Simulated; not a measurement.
# CH5F2NSn, SMILES [CH3][Sn]([NH2])([F])[F]: energies of removing a hydrogen

Computed with the Python package of the program (0.2.0).

The script, `bde.py`:
```python
import logging
import sys

import dft as az

logging.basicConfig(stream=sys.stdout, format="%(name)s: %(message)s")
log = logging.getLogger("ch5f2nsn")
log.setLevel(logging.INFO)


def energy(molecule, charge=0, unpaired=0):
    calc = molecule.calculation().basis(gaussian="def2-TZVP").functional("r2scan", dispersion="d3bj")
    if charge:
        calc = calc.charge(charge)
    if unpaired:
        calc = calc.spin("collinear", total=unpaired)
    return calc.run(threads=1).report["free_energy_ev"]

GEOMETRY = """
C    -1.41020   -0.45100    0.10040
Sn    0.35230    0.47780   -0.62850
N     1.86220    0.01530    0.64600
F     0.83350   -0.19870   -2.40180
F     0.14660    2.40270   -0.73100
H    -1.68720    0.00330    1.09900
H    -1.30930   -1.50520    0.14270
H    -2.25120   -0.13950   -0.60920
H     1.61180    0.37120    1.64660
H     1.93460   -1.02720    0.73860
"""

def without(molecule, index):
    rest = az.Crystal.molecule()
    for i, site in enumerate(molecule.cartesian_sites):
        if i != index:
            rest = rest.atom(site.symbol, site.position_ang)
    return rest

geometry = az.Crystal.molecule()
for line in GEOMETRY.strip().splitlines():
    symbol, *xyz = line.split()
    geometry = geometry.atom(symbol, [float(v) for v in xyz])

whole = energy(geometry, 0)
hydrogen = energy(az.Crystal.molecule().atom("H", (0, 0, 0)), 0, 1)
log.info(f"E(molecule) = {whole:.5f} eV, E(H) = {hydrogen:.5f} eV")
for index in [7, 9]:
    radical = energy(without(geometry, index), 0, 1)
    log.info(f"H{index}: homolysis {(radical + hydrogen - whole):.3f} eV")
    anion = energy(without(geometry, index), -1)
    log.info(f"H{index}: loss of a proton {(anion - whole):.3f} eV")
```

```console
$ python bde.py
DeckWarning: the engine holds no damping parameters fitted to this dispersion correction and functional, so the run takes those fitted to r2scan beside the three-body term, which d3bj leaves out (hamiltonian.dispersion, under Limitations)
ch5f2nsn: E(molecule) = -13877.77498 eV, E(H) = -13.60370 eV
ch5f2nsn: H7: homolysis 4.708 eV
ch5f2nsn: H7: loss of a proton 16.859 eV
ch5f2nsn: H9: homolysis 4.682 eV
ch5f2nsn: H9: loss of a proton 16.344 eV
```
(Warnings from the package without file and line.)

Notes:
- Total energies depend on the basis set; only differences at equal settings carry meaning.
- The geometry is a force-field or estimated start, not a minimum of this method, and the basis set is short of its limit. All parts are taken at fixed geometry, without zero-point energy.
- def2 sets replace the cores of elements past krypton by effective core potentials.
- The spin-orbit lowering of heavy atoms is left out.
- Anions want diffuse functions, which this basis lacks.
- A dispersion term here runs with damping parameters fitted for another variant or functional.
- Timing: 100 s on 1 thread of Arm Neoverse V1, with other jobs on the host, peak memory 0.4 GiB.

(Lines on the test bed's own set-up are left out of the output.)
